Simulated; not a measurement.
# BWO4: one candidate of a structure search, part 2 of 3

Where does this trial cell of BWO4 go when cell and atoms are let free?

DFT PBE, scalar-relativistic, plane waves, PAW.

## 3. Coarse relaxation

File input.yaml:

```yaml
crystal:
  lattice:
    - [2.77287808, 0.0, 0.0]
    - [0.0, 2.77287808, 0.0]
    - [0.0, 0.0, 3.92144178]
  atoms:
    - { symbol: B, position: [0.5, 0.5, 0.5] }
    - { symbol: W, position: [0.0, 0.0, 0.0] }
    - { symbol: O, position: [0.5, 0.0, 0.25] }
    - { symbol: O, position: [0.0, 0.5, 0.75] }
    - { symbol: O, position: [0.5, 0.0, 0.75] }
    - { symbol: O, position: [0.0, 0.5, 0.25] }
basis:
  ecutwfc: 420
kpoints:
  mp_grid: { grid: [6, 6, 4] }
hamiltonian:
  xc: pbe
scf:
  occupations: { method: gaussian, width: 0.1 }
  lower_state_search: "off"
output:
  forces: true
  stress: true
  eigenvalues: true
relax:
  adjacent_minimum: "off"
  f_tol: 0.04
  max_steps: 70
  cell: { stress_tol: 0.4 }
```

On the command line:

```
$ dft run input.yaml --threads 1 --pin off --max-ram 2048MiB --backend cpu --events-out ev --progress --plain --runs-dir out
```

What it wrote:

```text
Warning: RAYON_NUM_THREADS=1 ignored (pool sized by the plan → 1); use --threads N
Engine: dft, aarch64-unknown-linux-gnu
Pseudopotentials: kind: paw
Pseudopotential: B, paw, valence charge 3, recommended cutoff 420 eV (normal), B.paw
Pseudopotential: W, paw, valence charge 14, recommended cutoff 420 eV (normal), W.paw
Pseudopotential: O, paw, valence charge 6, recommended cutoff 420 eV (normal), O.paw
Functional definition: PBE
  parameter kappa = 0.804
  parameter beta = 0.06672455060314922
  exchange = pbe_x(kappa = kappa, mu = beta*pi^2/3)
  correlation = pbe_c(beta = beta)
Crystal: 6 atoms, lattice volume = 30.151 Å³
Basis set: ecut = 420 eV, 585 PW (Γ), exchange–correlation on 40×40×54 points (8 copies of the dense FFT grid, shifted against one another)
Bands: 27, of which v1, the nominal top of the filled ones, is band 21 counted from 1 (20 counted from 0)
Symmetry: 16 space group operations
Space group: P4/mmm (ITA 123), of the structure as read, at distance tolerance 3.1e-5 Å
k-points: 30 of 144
Non-local potential: B, projectors of the file, l = 0: 2, l = 1: 2, l = 2: 1
Non-local potential: W, projectors of the file, l = 0: 3, l = 1: 2, l = 2: 2, l = 3: 1
Non-local potential: O, projectors of the file, l = 0: 2, l = 1: 2, l = 2: 1
PAW form: soft (Blöchl's): semilocal exchange-correlation on the pseudo side does not see the compensation charge
PAW one-centre angular grid: B, 110 points (default); XC on 64 Gauss nodes
PAW one-centre angular grid: W, 590 points (default); XC on 64 Gauss nodes
PAW one-centre angular grid: O, 110 points (default); XC on 64 Gauss nodes
Initial density: superposition of atomic densities (neutral atoms: chi_scale 0, normalization atom), corrected by the library's trained network
Initial wavefunctions: pseudopotential atomic-orbital guess
Functional: x = pbe(κ = 0.804, μ = 0.2195149727645171), c = pbe(β = 0.06672455060314922)
SCF iter   1: F=—  HF=-12783.189032 eV  |F-HF|=—  |Δ(HF+E_count)|=         —  Δρ=3.33e-2  dr2=3.95e-1  ethr=1.77e-3  ⟨swp⟩=5.4  Hψ=3899  notcnv=0  defer=11
preconditioner: auto → Kerker (q_TF=auto, 2.872 Å⁻¹)  [metal: Δε(μ)=0.022 eV  Ē_g=22.352 eV  σ=0.100 eV  W_gap=0.13  n_scr=14 (ndim 8)  ℏωp=41.9 eV  f_vac=0.000  D(μ)=1.62/eV (n_scr^D=14)]
SCF iter   2: F=—  HF=-12783.117484 eV  |F-HF|=—  |Δ(HF+E_count)|=   7.15e-2  Δρ=1.82e-2  dr2=1.11e-1  ethr=9.62e-4  ⟨swp⟩=2.0  Hψ=1190  notcnv=0  defer=41
SCF iter   3: F=—  HF=-12783.091492 eV  |F-HF|=—  |Δ(HF+E_count)|=   2.60e-2  Δρ=3.87e-3  dr2=5.11e-3  ethr=2.70e-4  ⟨swp⟩=2.1  Hψ=1292  notcnv=0  defer=40
SCF iter   4: F=—  HF=-12783.090955 eV  |F-HF|=—  |Δ(HF+E_count)|=   5.37e-4  Δρ=1.41e-3  dr2=8.64e-4  ethr=1.25e-5  ⟨swp⟩=2.3  Hψ=1298  notcnv=0  defer=40
SCF iter   5: F=—  HF=-12783.090925 eV  |F-HF|=—  |Δ(HF+E_count)|=   3.02e-5  Δρ=4.30e-4  dr2=9.14e-5  ethr=2.11e-6  ⟨swp⟩=2.2  Hψ=1222  notcnv=0  defer=40
SCF iter   6: F=—  HF=-12783.091004 eV  |F-HF|=—  |Δ(HF+E_count)|=   7.86e-5  Δρ=1.03e-4  dr2=2.54e-6  ethr=2.23e-7  ⟨swp⟩=2.0  Hψ=1200  notcnv=0  defer=40
SCF iter   7: F=—  HF=-12783.091004 eV  |F-HF|=—  |Δ(HF+E_count)|=   4.90e-7  Δρ=2.68e-5  dr2=2.03e-7  ethr=6.21e-9  ⟨swp⟩=2.0  Hψ=1292  notcnv=0  defer=39
SCF iter   8: F=-12783.091004 eV  HF=-12783.091004 eV  |F-HF|=5.77e-9  |Δ(HF+E_count)|=   1.11e-7  Δρ=6.34e-6  dr2=1.10e-8  ethr=2.44e-10  ⟨swp⟩=10.4  Hψ=3913  notcnv=0
SCF 1 converged in 8 iterations: F = -12783.091004 eV  dr2 = 1.10e-8
relax step   1: F+E_penalty+E_count = -12783.09100430 eV  Δ(F+E_penalty+E_count) = +0.000e0 eV  max|allowed force component| = 1.410e1 eV/Å  Δτ_max = 0.0000 Å  P = +512.744 GPa  Ω = 30.151 Å³  (8 SCF iters, dr2 threshold 1.00e-7 eV, accepted)
Crystal: 6 atoms, lattice volume = 34.672 Å³
Basis set: ecut = 420 eV, 673 PW (Γ), exchange–correlation on 40×40×54 points (8 copies of the dense FFT grid, shifted against one another)
Initial density: handed on by an earlier stage of this run
Initial wavefunctions: those handed on with the density
iter 1 solved again at ethr=3.10e-3 eV; its pass at ethr=3.10e-3 eV (dr2=1.27e0 eV) is discarded
SCF iter   1: F=—  HF=-12795.737585 eV  |F-HF|=—  |Δ(HF+E_count)|=         —  Δρ=7.12e-2  dr2=1.27e0  ethr=3.10e-3  ⟨swp⟩=1.3  Hψ=5200  notcnv=0
preconditioner: auto → Kerker (q_TF=auto, 2.806 Å⁻¹)  [metal: Δε(μ)=0.027 eV  Ē_g=16.399 eV  σ=0.100 eV  W_gap=0.15  n_scr=14 (ndim 8)  ℏωp=36.2 eV  f_vac=0.007  D(μ)=1.81/eV (n_scr^D=20)]
SCF iter   2: F=—  HF=-12795.382354 eV  |F-HF|=—  |Δ(HF+E_count)|=   3.55e-1  Δρ=2.51e-2  dr2=2.46e-1  ethr=3.09e-3  ⟨swp⟩=2.2  Hψ=1372  notcnv=0
SCF iter   3: F=—  HF=-12795.323643 eV  |F-HF|=—  |Δ(HF+E_count)|=   5.87e-2  Δρ=8.87e-3  dr2=3.22e-2  ethr=5.99e-4  ⟨swp⟩=3.0  Hψ=1623  notcnv=0  defer=25
SCF iter   4: F=—  HF=-12795.320290 eV  |F-HF|=—  |Δ(HF+E_count)|=   3.35e-3  Δρ=2.90e-3  dr2=2.90e-3  ethr=7.86e-5  ⟨swp⟩=2.2  Hψ=1202  notcnv=0  defer=25
SCF iter   5: F=—  HF=-12795.321545 eV  |F-HF|=—  |Δ(HF+E_count)|=   1.25e-3  Δρ=6.82e-4  dr2=1.35e-4  ethr=7.07e-6  ⟨swp⟩=2.4  Hψ=1291  notcnv=0  defer=26
SCF iter   6: F=—  HF=-12795.322162 eV  |F-HF|=—  |Δ(HF+E_count)|=   6.18e-4  Δρ=1.41e-4  dr2=4.83e-6  ethr=3.29e-7  ⟨swp⟩=2.0  Hψ=1248  notcnv=0  defer=26
SCF iter   7: F=-12795.322169 eV  HF=-12795.322169 eV  |F-HF|=1.67e-7  |Δ(HF+E_count)|=   6.60e-6  Δρ=3.36e-5  dr2=5.00e-7  ethr=1.46e-9  ⟨swp⟩=9.9  Hψ=4205  notcnv=0
the search or the solves at the SCF's close seem to have found levels that the self-consistency loop had missed (the run counts 6). By its estimate they hold under 1e-12 electrons; where the run keeps them, the occupations were computed again with them
SCF 2 converged in 7 iterations: F = -12795.322169 eV  dr2 = 5.00e-7
relax step   2: F+E_penalty+E_count = -12795.32216920 eV  Δ(F+E_penalty+E_count) = -1.223e1 eV  max|allowed force component| = 5.530e0 eV/Å  Δτ_max = 0.0423 Å  P = +265.357 GPa  Ω = 34.672 Å³  energy of the carried Pulay correction = -3.949e-2 eV  (7 SCF iters, dr2 threshold 6.00e-7 eV, accepted)
Crystal: 6 atoms, lattice volume = 38.911 Å³
Basis set: ecut = 420 eV, 751 PW (Γ), exchange–correlation on 40×40×54 points (8 copies of the dense FFT grid, shifted against one another)
iter 1 solved again at ethr=1.55e-3 eV; its pass at ethr=3.10e-3 eV (dr2=6.34e-1 eV) is discarded
SCF iter   1: F=—  HF=-12800.966254 eV  |F-HF|=—  |Δ(HF+E_count)|=         —  Δρ=4.79e-2  dr2=6.37e-1  ethr=1.55e-3  ⟨swp⟩=1.3  Hψ=4476  notcnv=0
preconditioner: auto → LDOS  [metal: Δε(μ)=0.047 eV  Ē_g=15.026 eV  σ=0.100 eV  W_gap=0.26  n_scr=14 (ndim 8)  ℏωp=34.2 eV  f_vac=0.011  D(μ)=1.37/eV (n_scr^D=6)  β→1.0]
SCF iter   2: F=—  HF=-12800.867930 eV  |F-HF|=—  |Δ(HF+E_count)|=   9.83e-2  Δρ=3.75e-2  dr2=3.16e-1  ethr=1.55e-3  ⟨swp⟩=2.6  Hψ=1594  notcnv=0  defer=3
preconditioner: auto → none  [insulator: Δε(μ)=0.119 eV  Ē_g=15.286 eV  σ=0.100 eV  W_gap=0.58  n_scr=14 (ndim 8)  ℏωp=34.2 eV  f_vac=0.003  D(μ)=1.33/eV (n_scr^D=6)  ε∞_Penn≈6.0  β→0.5]
SCF iter   3: F=—  HF=-12800.767554 eV  |F-HF|=—  |Δ(HF+E_count)|=   1.00e-1  Δρ=5.25e-3  dr2=1.78e-2  ethr=7.72e-4  ⟨swp⟩=2.0  Hψ=1540  notcnv=0  defer=43
SCF iter   4: F=—  HF=-12800.764775 eV  |F-HF|=—  |Δ(HF+E_count)|=   2.78e-3  Δρ=2.17e-3  dr2=8.51e-4  ethr=4.33e-5  ⟨swp⟩=2.1  Hψ=1072  notcnv=0  defer=43
SCF iter   5: F=—  HF=-12800.765290 eV  |F-HF|=—  |Δ(HF+E_count)|=   5.15e-4  Δρ=5.55e-4  dr2=7.58e-5  ethr=2.08e-6  ⟨swp⟩=2.3  Hψ=1172  notcnv=0  defer=43
SCF iter   6: F=—  HF=-12800.766240 eV  |F-HF|=—  |Δ(HF+E_count)|=   9.51e-4  Δρ=7.43e-5  dr2=8.95e-7  ethr=1.85e-7  ⟨swp⟩=2.0  Hψ=1204  notcnv=0  defer=43
SCF iter   7: F=-12800.766241 eV  HF=-12800.766241 eV  |F-HF|=2.13e-9  |Δ(HF+E_count)|=   6.62e-7  Δρ=7.55e-6  dr2=9.85e-9  ethr=1.46e-9  ⟨swp⟩=9.7  Hψ=3782  notcnv=0
SCF 3 converged in 7 iterations: F = -12800.766241 eV  dr2 = 9.85e-9
relax step   3: F+E_penalty+E_count = -12800.76624101 eV  Δ(F+E_penalty+E_count) = -5.444e0 eV  max|allowed force component| = 2.117e0 eV/Å  Δτ_max = 0.0174 Å  P = +134.734 GPa  Ω = 38.911 Å³  energy of the carried Pulay correction = -7.187e-2 eV  (7 SCF iters, dr2 threshold 6.00e-7 eV, accepted)
[... from here on, the SCF cycles and remarks between the steps are left out ...]
relax step   4: F+E_penalty+E_count = -12803.34450544 eV  Δ(F+E_penalty+E_count) = -2.578e0 eV  max|allowed force component| = 3.020e-1 eV/Å  Δτ_max = 0.0050 Å  P = +44.200 GPa  Ω = 43.699 Å³  energy of the carried Pulay correction = -1.040e-1 eV  (7 SCF iters, dr2 threshold 6.00e-7 eV, accepted)
relax step   5: F+E_penalty+E_count = -12803.77495132 eV  Δ(F+E_penalty+E_count) = -4.304e-1 eV  max|allowed force component| = 1.791e-1 eV/Å  Δτ_max = 0.0063 Å  P = +6.446 GPa  Ω = 46.640 Å³  energy of the carried Pulay correction = -1.219e-1 eV  (7 SCF iters, dr2 threshold 6.00e-7 eV, accepted)
relax step   6: F+E_penalty+E_count = -12803.77428547 eV  Δ(F+E_penalty+E_count) = +6.658e-4 eV  max|allowed force component| = 4.732e-1 eV/Å  Δτ_max = 0.0186 Å  P = +2.404 GPa  Ω = 47.254 Å³  energy of the carried Pulay correction = -1.254e-1 eV  (6 SCF iters, dr2 threshold 6.00e-7 eV, accepted)
relax step   7: F+E_penalty+E_count = -12803.78734600 eV  Δ(F+E_penalty+E_count) = -1.306e-2 eV  max|allowed force component| = 3.183e-2 eV/Å  Δτ_max = 0.0100 Å  P = +0.241 GPa  Ω = 47.296 Å³  energy of the carried Pulay correction = -1.257e-1 eV  (6 SCF iters, dr2 threshold 6.00e-7 eV, accepted)
relax step   8: F+E_penalty+E_count = -12803.78752514 eV  Δ(F+E_penalty+E_count) = -1.791e-4 eV  max|allowed force component| = 7.738e-3 eV/Å  Δτ_max = 0.0012 Å  P = -0.067 GPa  Ω = 47.301 Å³  energy of the carried Pulay correction = -1.257e-1 eV  (6 SCF iters, dr2 threshold 6.00e-7 eV, accepted)
relax step   9: F+E_penalty+E_count = -12803.78756710 eV  Δ(F+E_penalty+E_count) = -4.196e-5 eV  max|allowed force component| = 9.295e-5 eV/Å  Δτ_max = 0.0003 Å  P = +0.003 GPa  Ω = 47.300 Å³  energy of the carried Pulay correction = -1.257e-1 eV  (6 SCF iters, dr2 threshold 4.36e-7 eV, accepted)
relax step  10: F+E_penalty+E_count = -12805.10305424 eV  Δ(F+E_penalty+E_count) = -1.315e0 eV  max|allowed force component| = 7.311e-2 eV/Å  Δτ_max = 0.0000 Å  P = +28.508 GPa  Ω = 47.300 Å³  stress off target by 2.97e1 GPa  SCF on the basis re-selected at this cell (its energy is not comparable with the rows above)  (7 SCF iters)
relax step  11: F+E_penalty+E_count = -12805.39131471 eV  Δ(F+E_penalty+E_count) = -2.883e-1 eV  max|allowed force component| = 1.917e-2 eV/Å  Δτ_max = 0.0126 Å  P = +10.056 GPa  Ω = 49.936 Å³  energy of the carried Pulay correction = -1.888e-2 eV  (6 SCF iters, dr2 threshold 6.00e-7 eV, accepted)
relax step  12: F+E_penalty+E_count = -12805.42978399 eV  Δ(F+E_penalty+E_count) = -3.847e-2 eV  max|allowed force component| = 1.801e-2 eV/Å  Δτ_max = 0.0076 Å  P = +1.255 GPa  Ω = 51.508 Å³  energy of the carried Pulay correction = -3.456e-2 eV  (6 SCF iters, dr2 threshold 6.00e-7 eV, accepted)
relax step  13: F+E_penalty+E_count = -12805.42805674 eV  Δ(F+E_penalty+E_count) = +1.727e-3 eV  max|allowed force component| = 5.220e-3 eV/Å  Δτ_max = 0.0018 Å  P = +0.067 GPa  Ω = 51.757 Å³  energy of the carried Pulay correction = -3.741e-2 eV  (4 SCF iters, dr2 threshold 6.00e-7 eV, accepted)
iter 1 solved again at ethr=2.76e-7 eV; its pass at ethr=3.10e-3 eV (dr2=1.13e-4 eV) is discarded
SCF iter   1: F=—  HF=-12805.469025 eV  |F-HF|=—  |Δ(HF+E_count)|=         —  Δρ=1.21e-3  dr2=1.22e-4  ethr=2.76e-7  ⟨swp⟩=2.7  Hψ=5322  notcnv=0
preconditioner: auto → LDOS  [metal: Δε(μ)=0.005 eV  Ē_g=12.002 eV  σ=0.100 eV  W_gap=0.03  n_scr=14 (ndim 8)  ℏωp=29.7 eV  f_vac=0.013  D(μ)=1.70/eV (n_scr^D=14)  β→1.0]
SCF iter   2: F=—  HF=-12805.469431 eV  |F-HF|=—  |Δ(HF+E_count)|=   4.06e-4  Δρ=6.80e-4  dr2=1.74e-4  ethr=2.76e-7  ⟨swp⟩=2.0  Hψ=1307  notcnv=0
SCF iter   3: F=—  HF=-12805.469391 eV  |F-HF|=—  |Δ(HF+E_count)|=   4.00e-5  Δρ=1.68e-4  dr2=9.57e-6  ethr=2.76e-7  ⟨swp⟩=2.0  Hψ=1295  notcnv=0
SCF iter   4: F=—  HF=-12805.469077 eV  |F-HF|=—  |Δ(HF+E_count)|=   3.14e-4  Δρ=2.59e-5  dr2=1.90e-7  ethr=2.33e-8  ⟨swp⟩=2.1  Hψ=1227  notcnv=0
SCF iter   5: F=—  HF=-12805.469075 eV  |F-HF|=—  |Δ(HF+E_count)|=   1.95e-6  Δρ=2.61e-6  dr2=2.54e-9  ethr=9.37e-12  ⟨swp⟩=4.0  Hψ=3680  notcnv=0
SCF iter   6: F=-12805.469075 eV  HF=-12805.469075 eV  |F-HF|=5.46e-11  |Δ(HF+E_count)|=  5.42e-10  Δρ=4.88e-7  dr2=9.80e-11  ethr=6.21e-12  ⟨swp⟩=2.9  Hψ=2753  notcnv=0
SCF 14 converged in 6 iterations: F = -12805.469075 eV  dr2 = 9.80e-11
relax step  14: F+E_penalty+E_count = -12805.46907540 eV  Δ(F+E_penalty+E_count) = -4.102e-2 eV  max|allowed force component| = 1.695e-3 eV/Å  Δτ_max = 0.0000 Å  P = +0.350 GPa  Ω = 51.757 Å³  stress off target by 3.64e-1 GPa  SCF on the basis re-selected at this cell (its energy is not comparable with the rows above)  (6 SCF iters)
basis re-selected at this cell: Δ(F+E_penalty+E_count) = -4.102e-2 eV, ΔP = +0.283 GPa vs the last step (what re-selecting the basis moved, of the pressure what is left beyond the Pulay correction that the steps carried, after the strain that the cell walked since its last selection, with what the two solves' SCF thresholds leave and, on support functions, any second-order correction that the steps lacked; it is no measure of the basis error at this ecutwfc). This SCF's stress stands 3.64e-1 GPa from its target on what of the cell is left free (relax.cell.stress_tol is 4.00e-1 GPa) and its largest allowed force component is 1.69e-3 eV/Å (relax.f_tol is 4.00e-2 eV/Å): within both
SCF converged after 6 iterations
Free energy (F): -12805.469075 eV
Harris-Foulkes:  -12805.469075 eV  (|F-HF|=5.46e-11)
Internal energy: -12805.460568 eV  (E = F + TS)
E sigma→0 (E₀):  -12805.464821 eV
Entropy (-TS):   -0.008508 eV (-1.418 meV/atom)
Fermi energy:    13.126146 eV
--- Per-component energies (eV) ---
  E_band       = -130.071388
  E_kinetic    = 1188.489297
  E_local      = -2054.590555  (includes V_loc(G=0)·N_el)
  E_nonlocal   = 201.856560
  E_hartree    = 725.233066
  E_xc         = -590.353650
  E_vxc        = -648.869681  (∫ρ·V_xc dr)
  E_paw        = -9270.662710  (= ΣΔE_a)
  E_vpaw       = -267.432864  (= ΣTr[D̂ρ^β])
  E_aug_tail   = 0.009796  (compensation charges beyond the density's cutoff)
  E_ewald      = -3005.442372
  E_smearing   = -0.008508  (= −TS)
  E_closure    = -0.000000  (closes the sum)
  Σ components = -12805.469075   (vs F -12805.469075, Δ=0.00e0)
--- Forces (eV/Å), atoms counted from 1 ---
  atom   1  B      0.00000000    -0.00000000     0.00000000
  atom   2  W      0.00000000    -0.00000000     0.00000000
  atom   3  O      0.00000000    -0.00000000    -0.00169457
  atom   4  O      0.00000000    -0.00000000     0.00169457
  atom   5  O     -0.00000000     0.00000000     0.00169457
  atom   6  O     -0.00000000     0.00000000    -0.00169457
  max |Σ_I F_I| component: 1.39e-17 eV/Å
--- Stress (GPa, compression-positive) ---
        0.343281       0.000000       0.000000
        0.000000       0.343281       0.000000
        0.000000       0.000000       0.363666
  P = ⅓ Tr σ = 0.3501 GPa (3.501 kbar)
--- Band table (eV; the first three rows and the last of 30) ---
  k-point 0: bands = ["-62.9132", "-27.1954", "-26.9815", "-26.9815", "-8.5802", "-6.1302", "-5.5426", "-3.7294", "3.2507", "5.5174", "5.5174", "6.1832", "6.4187", "6.4187", "10.7648", "11.0044", "11.0044", "11.2658", "11.2658", "11.3356", "12.2650", "13.1218", "15.4012", "17.1070", "18.3931", "18.3931", "18.3972"]
  k-point 1: bands = ["-62.9132", "-27.1967", "-26.9815", "-26.9815", "-8.3050", "-6.5815", "-5.3712", "-4.0083", "4.1282", "5.0747", "5.0747", "6.8738", "7.1431", "7.1431", "8.8042", "10.5041", "10.5041", "11.2226", "11.4681", "11.4681", "12.5805", "13.1272", "15.1741", "17.0038", "17.7716", "17.7716", "18.8693"]
  k-point 2: bands = ["-62.9132", "-27.1979", "-26.9814", "-26.9814", "-7.7228", "-7.3255", "-5.0947", "-4.3868", "4.8221", "4.8221", "6.2295", "6.2851", "7.7927", "7.7927", "8.0319", "9.7846", "9.9826", "9.9826", "11.5865", "11.5865", "13.1326", "13.3401", "14.7178", "16.9936", "17.4055", "17.4055", "19.2630"]
  k-point 29: bands = ["-62.9025", "-27.1786", "-27.1786", "-27.1223", "-6.3731", "-6.3731", "-5.2694", "-5.2694", "3.4755", "3.9386", "4.9875", "6.4002", "7.1020", "7.1020", "9.1362", "9.6456", "9.6456", "11.6140", "12.3419", "12.4685", "13.1345", "13.8842", "15.7421", "16.5679", "16.5679", "18.1204", "19.9192"]
--- Relaxed structure (12 steps of the walk, 12 accepted, 2 SCFs on fresh bases) ---
  F+E_penalty+E_count = -12805.46907540 eV   max|allowed force component| = 1.695e-3 eV/Å   (the final SCF, on the basis selected at the relaxed cell)
  cell:  # Å, volume = 51.7569 Å³
    - [3.31250218879106, 2.9115125820064863e-33, -1.109915919882626e-33]
    - [-9.115232761346274e-35, 3.31250218879106, 2.359236714701389e-34]
    - [4.928818236819901e-34, 3.33646455236141e-34, 4.716891321326379]
  atoms:
    - { symbol: B, position: [0.49999999999999994, 0.49999999999999994, 0.49999999999999994] }
    - { symbol: W, position: [-1.2461215034139026e-33, -4.499265029614e-36, -9.216016568320309e-21] }
    - { symbol: O, position: [0.49999999999999994, -4.9062337257599304e-36, 0.2573462196530114] }
    - { symbol: O, position: [-6.02817771388196e-35, 0.49999999999999994, 0.7426537803469886] }
    - { symbol: O, position: [0.49999999999999994, -3.2783589411760506e-36, 0.7426537803469886] }
    - { symbol: O, position: [1.6544911811904286e-34, 0.49999999999999994, 0.2573462196530114] }
```

It took 26 s on 1 thread of Arm Neoverse V2, shared host; peak memory 0.34 GiB.

Relaxation path:

```
step  energy from step 1 (eV/cell)  largest force component (eV/Å)  pressure (GPa)  volume (Å³)
   1                        0.0000                         14.0955          512.74        30.15
   2                      -12.2312                          5.5303          265.36        34.67
   3                      -17.6752                          2.1174          134.73        38.91
   4                      -20.2535                          0.3020           44.20        43.70
   5                      -20.6839                          0.1791            6.45        46.64
   6                      -20.6833                          0.4732            2.40        47.25
   7                      -20.6963                          0.0318            0.24        47.30
   8                      -20.6965                          0.0077           -0.07        47.30
   9                      -20.6966                          0.0001            0.00        47.30
  10                      -22.0120                          0.0731           28.51        47.30
  11                      -22.3003                          0.0192           10.06        49.94
  12                      -22.3388                          0.0180            1.25        51.51
  13                      -22.3371                          0.0052            0.07        51.76
  14                      -22.3781                          0.0017            0.35        51.76
```

Step 1 is the start. Steps 10, 14 each repeat the geometry before them on a plane-wave basis chosen anew, so the energy can jump there without any move. The walk judges its steps with a correction for the finite basis (Pulay term) that this column leaves out, so accepted steps can climb here and lower ones be refused.

|  | before | after | change |
| --- | --- | --- | --- |
| a (Å) | 2.773 | 3.313 | +19.5 % |
| b (Å) | 2.773 | 3.313 | +19.5 % |
| c (Å) | 3.921 | 4.717 | +20.3 % |
| volume (Å³/atom) | 5.03 | 8.63 | +71.7 % |
| shortest distance (Å) | 1.698 | 2.013 | +18.6 % |
| space group (0.01 Å) | P4/mmm | P4/mmm | same |


The run keeps the 16 symmetry operations of the start, so it could not have lowered the symmetry.

[end of part 2 of 3]
